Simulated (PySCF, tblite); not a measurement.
# C₇H₈Cl₂Ge: geometry, infrared bands and NMR shifts

Wanted: the infrared bands and NMR shifts of C₇H₈Cl₂Ge (`C=C1C=C([C@@H](Cl)[GeH2][Cl])C1=C`), by calculation.

Computed with tblite 0.8.0 and PySCF 2.14.0, with density-fitted response routines of our own, on a single molecule in the gas phase. Atoms are numbered from 0 throughout.

## (1) The starting structure

18 atoms, charge 0, multiplicity 1; geometry from: force field or distance geometry start.

Bonds of the start (Å): C0–C1 1.31, C1–C2 1.48, C2–C3 1.34, C3–C4 1.49, C4–Cl5 1.78, C4–Ge6 1.97, Ge6–Cl7 2.19, C3–C8 1.45, C8–C9 1.34, C8–C1 1.46, C0–H10 1.08, C0–H11 1.11, C2–H12 1.08, C4–H13 1.09, Ge6–H14 1.54, Ge6–H15 1.52, C9–H16 1.09, C9–H17 1.07.

## (2) Optimising the geometry with GFN2-xTB

The job: settings as JSON, then the geometry in Å.

```
{"job": {"kind": "relax", "xc": "GFN2-xTB", "basis": "xTB"}, "charge": 0, "multiplicity": 1}
C     -2.732200    -1.236000    -0.885700
C     -1.609400    -0.889200    -0.307900
C     -0.410100    -1.531500     0.267600
C      0.129700    -0.348900     0.589900
C      1.422900    -0.057000     1.269500
Cl     2.309900    -1.556200     1.630800
Ge     2.512700     0.873600    -0.082800
Cl     4.608500     0.343700     0.264700
C     -1.008700     0.388200     0.063500
C     -1.338700     1.680100    -0.029500
H     -3.037500    -2.255800    -1.084900
H     -3.461100    -0.467800    -1.203900
H     -0.153900    -2.576100     0.357300
H      1.337900     0.547200     2.169000
H      2.294100     2.397500    -0.009100
H      2.131400     0.346900    -1.461700
H     -2.303600     1.878300    -0.507200
H     -0.700900     2.469200     0.324100
```

Started as:

```
> OMP_NUM_THREADS=1 python probes_run.py task.json out
```

One launch serves the whole session: the jobs run in the order shown.

Log:

```text
step      E/eV     max force
  0    -816.89400    2.386
  1    -817.00712    2.352
  2    -817.08482    0.745
  3    -817.11994    0.561
  4    -817.13501    0.347
  5    -817.14235    0.274
  6    -817.15212    0.453
  7    -817.16103    0.347
  8    -817.16741    0.192
  9    -817.17278    0.188
 10    -817.17768    0.213
 11    -817.18147    0.182
 12    -817.18424    0.127
 13    -817.18652    0.107
 14    -817.18856    0.140
 15    -817.19033    0.114
 16    -817.19187    0.107
 17    -817.19329    0.083
 18    -817.19461    0.097
 19    -817.19588    0.089
 20    -817.19719    0.112
 21    -817.19854    0.123
 22    -817.19982    0.084
 23    -817.20094    0.092
 24    -817.20199    0.091
 25    -817.20306    0.098
 26    -817.20404    0.079
 27    -817.20477    0.062
 28    -817.20528    0.043
 29    -817.20569    0.061
 30    -817.20608    0.062
 31    -817.20642    0.055
 32    -817.20669    0.043
 33    -817.20692    0.039
 34    -817.20716    0.050
 35    -817.20737    0.038
 36    -817.20753    0.025
 37    -817.20766    0.030
 38    -817.20780    0.037
 39    -817.20795    0.040
 40    -817.20811    0.030
 41    -817.20825    0.028
 42    -817.20838    0.031
 43    -817.20853    0.039
 44    -817.20873    0.038
 45    -817.20899    0.041
 46    -817.20931    0.042
 47    -817.20969    0.049
 48    -817.21015    0.060
 49    -817.21075    0.067
 50    -817.21151    0.084
 51    -817.21246    0.086
 52    -817.21358    0.093
 53    -817.21472    0.098
 54    -817.21588    0.084
 55    -817.21725    0.089
 56    -817.21903    0.109
 57    -817.22156    0.152
 58    -817.21988    0.255
 59    -817.22676    0.129
 60    -817.22932    0.118
 61    -817.23011    0.293
 62    -817.23437    0.105
 63    -817.23637    0.094
 64    -817.24091    0.252
 65    -817.24461    0.108
 66    -817.24757    0.098
 67    -817.24971    0.142
 68    -817.25110    0.062
 69    -817.25194    0.061
 70    -817.25342    0.063
 71    -817.25403    0.066
 72    -817.25490    0.070
 73    -817.25596    0.089
 74    -817.25708    0.084
 75    -817.25818    0.077
 76    -817.25901    0.109
 77    -817.25986    0.081
 78    -817.26044    0.053
 79    -817.26103    0.052
 80    -817.26128    0.045
 81    -817.26176    0.057
 82    -817.26217    0.051
 83    -817.26257    0.037
 84    -817.26286    0.035
 85    -817.26309    0.028
 86    -817.26328    0.027
 87    -817.26345    0.034
 88    -817.26362    0.042
 89    -817.26381    0.033
 90    -817.26396    0.030
 91    -817.26405    0.024
 92    -817.26412    0.019
 93    -817.26418    0.020
 94    -817.26424    0.018
 95    -817.26429    0.016
 96    -817.26432    0.016
 97    -817.26436    0.017
 98    -817.26441    0.016
 99    -817.26447    0.021
100    -817.26452    0.019
101    -817.26455    0.012
102    -817.26458    0.012
103    -817.26461    0.014
104    -817.26465    0.021
105    -817.26468    0.020
106    -817.26471    0.015
107    -817.26473    0.010
108    -817.26475    0.009
```

Step by step: (not every step is listed)

| step | energy from step 0 (eV) | largest force (eV/Å) |
| --- | --- | --- |
| 0 | 0.0000 | 2.3858 |
| 1 | -0.1131 | 2.3525 |
| 2 | -0.1908 | 0.7451 |
| 3 | -0.2259 | 0.5607 |
| 4 | -0.2410 | 0.3467 |
| 5 | -0.2483 | 0.2738 |
| 6 | -0.2581 | 0.4526 |
| 7 | -0.2670 | 0.3471 |
| 8 | -0.2734 | 0.1918 |
| 17 | -0.2993 | 0.0833 |
| 26 | -0.3100 | 0.0786 |
| 35 | -0.3134 | 0.0378 |
| 44 | -0.3147 | 0.0379 |
| 53 | -0.3207 | 0.0978 |
| 62 | -0.3404 | 0.1055 |
| 71 | -0.3600 | 0.0660 |
| 80 | -0.3673 | 0.0455 |
| 89 | -0.3698 | 0.0333 |
| 98 | -0.3704 | 0.0161 |
| 103 | -0.3706 | 0.0140 |
| 104 | -0.3706 | 0.0206 |
| 105 | -0.3707 | 0.0203 |
| 106 | -0.3707 | 0.0149 |
| 107 | -0.3707 | 0.0102 |
| 108 | -0.3708 | 0.0093 |

Distances of close pairs at the start and the end, largest changes first:

| bond | before (Å) | after (Å) | change (Å) |
| --- | --- | --- | --- |
| Ge6–Cl7 | 2.190 | 2.097 | -0.092 |
| C4–Ge6 | 1.970 | 2.022 | +0.051 |
| C1–C8 | 1.460 | 1.495 | +0.035 |
| C0–H11 | 1.106 | 1.076 | -0.030 |
| C3–C4 | 1.490 | 1.461 | -0.029 |
| C3–C8 | 1.455 | 1.481 | +0.026 |
| Ge6–H14 | 1.541 | 1.517 | -0.025 |
| C9–H16 | 1.095 | 1.076 | -0.018 |

The final coordinates are the input of the step that follows.

## (3) Vibrational analysis with GFN2-xTB

The job: settings as JSON, then the geometry in Å.

```
{"job": {"kind": "ir", "xc": "GFN2-xTB", "basis": "xTB"}, "charge": 0, "multiplicity": 1}
C     -2.921735    -1.126969    -0.802343
C     -1.729613    -0.857058    -0.299983
C     -0.534343    -1.618498     0.096622
C      0.122406    -0.504536     0.507284
C      1.425742    -0.173701     1.078016
Cl     2.335768    -1.638732     1.544453
Ge     2.658876     0.783429    -0.206759
Cl     4.143396     1.731211     0.931965
C     -1.006012     0.377921     0.132049
C     -1.235287     1.677954     0.156320
H     -3.220881    -2.135518    -1.031611
H     -3.636459    -0.346807    -0.998854
H     -0.290105    -2.663068     0.074621
H      1.302868     0.427576     1.982398
H      1.937617     1.838668    -1.022926
H      3.301731    -0.231247    -1.117751
H     -2.164550     2.094694    -0.191834
H     -0.498179     2.370997     0.532037
```

Log:

```text
mode    cm-1     km/mol
  1      20.4      0.39
  2      38.7      0.12
  3      58.0      0.77
  4      92.2      1.47
  5     107.2      0.28
  6     150.0      3.75
  7     154.9      0.17
  8     218.0      0.38
  9     248.4      4.96
 10     280.2      1.23
 11     364.9      8.44
 12     384.1     47.91
 13     431.2     31.88
 14     469.9      1.30
 15     552.8     25.55
 16     600.6     36.94
 17     649.0    151.39
 18     669.6      5.38
 19     675.7    136.10
 20     712.9     35.02
 21     728.6      3.15
 22     736.8     19.81
 23     790.1    148.44
 24     810.7     28.46
 25     819.5      2.46
 26     857.7     12.71
 27     874.3     13.49
 28     882.7     31.76
 29     931.8      6.36
 30    1054.0      1.70
 31    1061.5     77.91
 32    1117.4      9.81
 33    1148.3      3.09
 34    1178.6      5.18
 35    1240.4     26.99
 36    1389.0      0.80
 37    1408.9      1.21
 38    1599.7     75.81
 39    1733.9     13.06
 40    1804.8      9.90
 41    1855.4    213.55
 42    1947.2    332.26
 43    2905.4     16.07
 44    3076.2     22.65
 45    3105.4     11.53
 46    3124.6     21.44
 47    3133.0     22.55
 48    3145.7     23.04
```

The strongest bands and the atoms that carry them (share of the mass-weighted mode):

| cm⁻¹ | km/mol | atoms |
| --- | --- | --- |
| 384 | 47.9 | Cl7 49 %, Ge6 31 % |
| 649 | 151.4 | H15 38 %, H14 20 %, C4 19 % |
| 676 | 136.1 | C4 16 %, H14 11 %, H15 11 % |
| 790 | 148.4 | H15 50 %, H14 47 % |
| 1062 | 77.9 | H13 81 %, C4 12 % |
| 1600 | 75.8 | C3 55 %, C2 30 % |
| 1855 | 213.6 | H14 85 %, H15 14 % |
| 1947 | 332.3 | H15 84 %, H14 14 % |

## (4) Nuclear shieldings: PBE0/pcSseg-1

The job, as its differences from that of step 3:

```diff
@@ -1,2 +1,2 @@
-{"job": {"kind": "ir", "xc": "GFN2-xTB", "basis": "xTB"}, "charge": 0, "multiplicity": 1}
+{"job": {"kind": "nmr", "xc": "PBE0", "basis": "pcSseg-1"}, "charge": 0, "multiplicity": 1}
 C     -2.921735    -1.126969    -0.802343
```

Method: GIAO PBE0/pcSseg-1 NMR shielding, non-relativistic, gas phase.

Log:

```text
coarse grid: 76088 points
cycle   1  E = -3267.6142505897  dE =  8.909e-01  |g| = 9.778e-01  |ddm| = 4.576e+00
cycle   2  E = -3267.5356760890  dE =  7.857e-02  |g| = 1.122e+00  |ddm| = 1.619e+00
cycle   3  E = -3267.7076987428  dE = -1.720e-01  |g| = 2.224e-01  |ddm| = 1.134e+00
cycle   4  E = -3267.7187049871  dE = -1.101e-02  |g| = 1.048e-01  |ddm| = 3.543e-01
cycle   5  E = -3267.7212733526  dE = -2.568e-03  |g| = 1.800e-02  |ddm| = 1.132e-01
cycle   6  E = -3267.7213452017  dE = -7.185e-05  |g| = 5.857e-03  |ddm| = 2.134e-02
cycle   7  E = -3267.7213513602  dE = -6.158e-06  |g| = 3.049e-03  |ddm| = 7.555e-03
final grid: 157968 points
cycle   8  E = -3267.7214380979  dE =  6.398e-06  |g| = 5.818e-03  |ddm| = 9.191e-03
cycle   9  E = -3267.7214106561  dE =  2.744e-05  |g| = 1.172e-02  |ddm| = 1.677e-02
cycle  10  E = -3267.7214470163  dE = -3.636e-05  |g| = 4.859e-04  |ddm| = 1.113e-02
cycle  11  E = -3267.7214470695  dE = -5.319e-08  |g| = 1.136e-04  |ddm| = 5.146e-04
cycle  12  E = -3267.7214470726  dE = -3.157e-09  |g| = 2.490e-05  |ddm| = 1.464e-04
cycle  13  E = -3267.7214470728  dE = -1.355e-10  |g| = 4.842e-06  |ddm| = 2.817e-05
converged SCF energy = -3267.7214470728

GIAO shielding tensors (ppm)
atom      isotropic    diamagn.    paramagn.     s11        s22        s33       span
  0 C       86.689     254.549    -167.860     -1.159     87.118    174.109    175.268
  1 C       35.066     260.644    -225.578    -74.740     40.123    139.816    214.556
  2 C       35.746     246.753    -211.006    -55.835     18.949    144.126    199.961
  3 C       24.914     256.093    -231.179    -70.736     15.803    129.675    200.411
  4 C      132.711     241.236    -108.525    115.693    138.031    144.409     28.717
  5 Cl     839.592    1146.744    -307.151    703.626    753.841   1061.311    357.685
  6 Ge    1347.884    2755.556   -1407.672   1278.308   1326.961   1438.383    160.075
  7 Cl    1025.143    1147.305    -122.162    949.649   1026.480   1099.301    149.652
  8 C       32.103     255.857    -223.755    -70.174     34.473    132.008    202.182
  9 C       87.292     258.119    -170.827      1.281     83.681    176.914    175.633
 10 H       26.679      29.019      -2.340     24.782     24.868     30.386      5.604
 11 H       26.645      30.479      -3.835     24.773     24.863     30.297      5.524
 12 H       24.448      34.026      -9.578     21.137     23.111     29.097      7.960
 13 H       27.100      28.588      -1.488     24.109     25.475     31.716      7.607
 14 H       25.994      28.478      -2.484     18.464     22.269     37.248     18.784
 15 H       26.612      28.003      -1.391     20.196     22.280     37.359     17.163
 16 H       26.574      29.864      -3.290     24.389     25.841     29.493      5.104
 17 H       26.791      32.739      -5.948     23.887     26.011     30.476      6.589
```

Run time: 2.4 min. Hardware: 1 thread of Arm Neoverse N1, shared host; peak memory 1.1 GiB.

The references, computed at this level on geometries of the same kind, shield at (ppm): ¹H TMS 31.72, ¹³C TMS 186.9, ⁷³Ge GeMe4 1331, ³⁵Cl HCl 950. Their shielding less the atom's gives the shift. The references are single molecules in the gas phase.

| atoms | environment | σ (ppm) | δ (ppm) |
| --- | --- | --- | --- |
| C3 | fully substituted alkene carbon | 24.9 | 162.0 |
| C8 | fully substituted alkene carbon | 32.1 | 154.8 |
| C1 | fully substituted alkene carbon | 35.1 | 151.9 |
| C2 | alkene CH | 35.7 | 151.2 |
| C0 | terminal =CH2 carbon | 86.7 | 100.2 |
| C9 | terminal =CH2 carbon | 87.3 | 99.6 |
| C4 | allylic sp3 CH bonded to Cl and Ge | 132.7 | 54.2 |
| H12 | hydrogen on an alkene CH | 24.45 | 7.27 |
| H14 | hydrogen on a germanium bonded to C, Cl | 25.99 | 5.72 |
| H16 | hydrogen on a terminal =CH2 carbon | 26.57 | 5.14 |
| H15 | hydrogen on a germanium bonded to C, Cl | 26.61 | 5.11 |
| H11 | hydrogen on a terminal =CH2 carbon | 26.64 | 5.07 |
| H10 | hydrogen on a terminal =CH2 carbon | 26.68 | 5.04 |
| H17 | hydrogen on a terminal =CH2 carbon | 26.79 | 4.93 |
| H13 | hydrogen on an allylic sp3 CH bonded to Cl and Ge | 27.10 | 4.62 |
| Cl5 | chlorine bonded to C | 840 | 110 |
| Cl7 | chlorine bonded to Ge | 1025 | -75 |
| Ge6 | germanium bonded to C, Cl, 2 H | 1348 | -17 |

The run also stored atomic charges by several schemes (e):

| atoms | Mulliken | IAO | Hirshfeld | ESP fit |
| --- | --- | --- | --- | --- |
| C0 | -0.02 | -0.35 | -0.11 | -0.62 |
| C1 | -0.22 | 0.02 | -0.01 | 0.16 |
| C2 | -0.03 | -0.15 | -0.04 | -0.21 |
| C3 | 0.02 | 0.00 | -0.01 | 0.10 |
| C4 | -0.44 | -0.34 | -0.07 | -0.39 |
| Cl5 | -0.08 | -0.08 | -0.04 | -0.08 |
| Ge6 | 0.54 | 0.71 | 0.35 | 0.29 |
| Cl7 | -0.31 | -0.30 | -0.15 | -0.18 |
| C8 | -0.23 | 0.01 | -0.01 | 0.13 |
| C9 | -0.01 | -0.35 | -0.11 | -0.59 |

Mayer bond orders: C0–C1 1.98, C1–C2 1.00, C2–C3 1.59, C3–C4 0.88, C4–Cl5 1.02, C4–Ge6 0.81, Ge6–Cl7 0.98, C3–C8 1.02, C8–C9 2.03, C8–C1 0.95.

Ring of atoms C1, C2, C3, C8: NICS(0) 4.2, NICS(1) -2.8, NICS(1)zz 3.2 ppm (means of both faces).

The fields below are evaluated on a grid from the run's orbitals.

Frontier orbitals at PBE0/pcSseg-1, with the share of their density that lies nearest to each atom:

| orbital | energy (eV) | lies on |
| --- | --- | --- |
| HOMO | -6.83 | C0, C2, C3 about 20 % each; C1 10 % |
| LUMO | -1.35 | C2, C3 about 24 % each; C0 8 %; Ge6 6 % |

ELF in a plane through or near 8 of the atoms.

Ten even steps from '0' (0.00) to '9' (1.00):
```
0000000000000000000000000000
0000000000000000000000000000
0000000000000000000000000000
0000000000001200785000000000
0000000000009954999100000000
0001342000009985999000000000
0003676200007851784000000000
0027888511100278600089700000
0038375723300253440299930000
0038517613743694875589510000
0037887425977474615746200000
0014662115767375846678410000
0000100012322575372289820000
0000000278750068830068500000
0000001589971089950002000000
0000000368871089960000000000
0000000024440018810000000000
0000000000000000000000000000
0000000000000000000000000000
0000000000000000000000000000
```
The map spans 14.3 Å across and 10.3 Å up, centred on the molecule. Atoms in the plane (x, y in Å): C1 (1.9, -0.4), C2 (0.9, -1.4), C3 (-0.1, -0.5), Cl7 (-4.5, 0.6), C8 (0.9, 0.6), C9 (0.7, 1.9), H12 (0.9, -2.5), H16 (1.6, 2.6).

log10 of the density (e/Å³) in the same plane.

Values, 10 rows by 14 columns:
```
-4.0 -4.0 -4.0 -4.0 -4.0 -4.0 -4.0 -4.0 -4.0 -4.0 -4.0 -4.0 -4.0 -4.0
-4.0 -4.0 -4.0 -4.0 -4.0 -4.0 -3.1 -2.7 -2.5 -3.0 -4.0 -4.0 -4.0 -4.0
-4.0 -3.7 -2.7 -2.7 -3.0 -2.8 -1.3 -0.7 -0.4 -1.2 -3.3 -4.0 -4.0 -4.0
-3.9 -2.2 -1.0 -1.1 -1.7 -1.9 -0.9  0.1  0.1 -1.2 -2.3 -2.7 -4.0 -4.0
-3.2 -1.4  0.6  0.2 -0.6 -0.9 -1.3  0.0  0.1 -1.0 -0.4 -1.2 -3.0 -4.0
-3.3 -1.6 -0.1 -0.2 -0.4  0.0 -0.1  0.2  0.1  0.3  0.1 -1.2 -2.8 -4.0
-4.0 -3.0 -2.0 -1.7 -1.0 -0.4 -0.6  0.2  0.3 -0.7 -0.5 -1.3 -3.0 -4.0
-4.0 -4.0 -3.6 -2.0 -0.6 -0.1 -1.2 -0.5  0.0 -1.8 -2.1 -2.5 -3.8 -4.0
-4.0 -4.0 -4.0 -2.8 -1.7 -1.3 -2.0 -2.0 -1.7 -2.9 -4.0 -4.0 -4.0 -4.0
-4.0 -4.0 -4.0 -4.0 -3.3 -3.0 -3.6 -3.7 -3.7 -4.0 -4.0 -4.0 -4.0 -4.0
```
The map spans 14.3 Å across and 10.3 Å up, centred on the molecule. Atoms in the plane (x, y in Å): C1 (1.9, -0.4), C2 (0.9, -1.4), C3 (-0.1, -0.5), Cl7 (-4.5, 0.6), C8 (0.9, 0.6), C9 (0.7, 1.9), H12 (0.9, -2.5), H16 (1.6, 2.6).

On the surface of density 0.002 e/bohr³ the electrostatic potential runs from -0.58 V near C0 to 1.39 V near H14.

## (5) Results

| quantity | value |
| --- | --- |
| strongest single infrared mode (GFN2-xTB) | 1947 cm⁻¹, 332 km/mol |
| zero-point energy (GFN2-xTB) | 73.4 kcal/mol |
| ¹³C shifts against TMS (PBE0/pcSseg-1) | 162.0, 154.8, 151.9, 151.2, 100.2, 99.6, 54.2 ppm |
| ¹H shifts against TMS (PBE0/pcSseg-1) | 7.27, 5.72, 5.14, 5.11, 5.07, 5.04, 4.93, 4.62 ppm |
| ³⁵Cl shifts against HCl (PBE0/pcSseg-1) | 110, -75 ppm |
| ⁷³Ge shifts against GeMe4 (PBE0/pcSseg-1) | -17 ppm |
| surface potential, least and greatest | -0.58 V and 1.39 V |

Over 108 steps the energy fell by 0.371 eV; of the close pairs, Ge6–Cl7 changed most, 2.190 to 2.097 Å. No mode is imaginary among the 48: a minimum at this level. The strongest single mode, at 1947 cm⁻¹, moves mainly H15. GFN2-xTB is a fitted tight-binding method: band positions and strengths are rough. Its intensities can rank the bands wrongly. The most deshielded hydrogen is H12 (hydrogen on an alkene CH), at 7.27 ppm: olefinic region. At PBE0/pcSseg-1: The widest tensor belongs to Cl5: span 358 ppm, with a paramagnetic part of -307 ppm. At PBE0/pcSseg-1, counted by nearest atom on the grid, the HOMO lies on C0, C2, C3 about 20 % each; C1 10 %, the LUMO on C2, C3 about 24 % each; C0 8 %. Spin-orbit coupling is left out, which matters for shieldings and couplings at and beside the heavy atoms.
